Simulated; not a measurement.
## C₂H₆FGa, SMILES [CH3][Ga]([CH3])[F]: vertical energies of changing the electron count

Run with the DFT code, driven from Python.

Script `run_ip.py`:
```python
# -*- coding: utf-8 -*-
"""Vertical ionisation energy of C2H6FGa."""

import dft as az


def energy_of(molecule, charge=0, unpaired=0):
    calc = (
        molecule.calculation()
        .basis(gaussian="def2-TZVP")
        .functional("hf")
    )
    if charge:
        calc = calc.charge(charge)
    if unpaired:
        calc = calc.spin("collinear", total=unpaired)
    return calc.run().report["free_energy_ev"]


def main():
    geometry_ang = [
        ("C", (-0.7695, 1.0933, -0.7903)),
        ("Ga", (0.3513, -0.2237, -0.5663)),
        ("C", (0.7024, -1.0536, 0.9539)),
        ("F", (-0.3458, -1.3326, -1.305)),
        ("H", (-1.397, 1.2469, 0.1182)),
        ("H", (0.1497, 1.6877, -0.707)),
        ("H", (-1.3665, 1.568, -1.6448)),
        ("H", (1.1972, -2.0211, 1.2527)),
        ("H", (1.556, -0.2913, 0.9343)),
        ("H", (0.0053, -0.7247, 1.7571)),
    ]
    molecule = az.Crystal.molecule()
    for symbol, xyz in geometry_ang:
        molecule = molecule.atom(symbol, xyz)

    # total-energy differences at one geometry
    parent = energy_of(molecule, 0, 0)
    cation = energy_of(molecule, 1, 1)
    print(f"E(N)   = {parent:.5f} eV")
    print(f"E(N-1) = {cation:.5f} eV  (1 unpaired)")
    print(f"vertical ionisation energy {cation - parent:.3f} eV")


if __name__ == "__main__":
    main()
```

Output of `python run_ip.py`:
```text
E(N)   = -57193.41217 eV
E(N-1) = -57184.74158 eV  (1 unpaired)
vertical ionisation energy 8.671 eV
```

At this unrelaxed geometry removing an electron costs 8.67 eV.

These settings explore the input space; basis and method may be short of convergence. The geometry is a force-field or estimated start, not a minimum of this method, and the basis set is short of its limit. All parts are taken at fixed geometry, without zero-point energy. At an unrelaxed start these energies can be a whole eV from those at the minimum, and a small affinity can change sign. Hartree-Fock leaves correlation out, so bond, atomisation and ionisation energies come out well too low. Finished in 16 s on 1 thread of Arm Neoverse V2, on a shared host, peak memory 0.55 GiB.
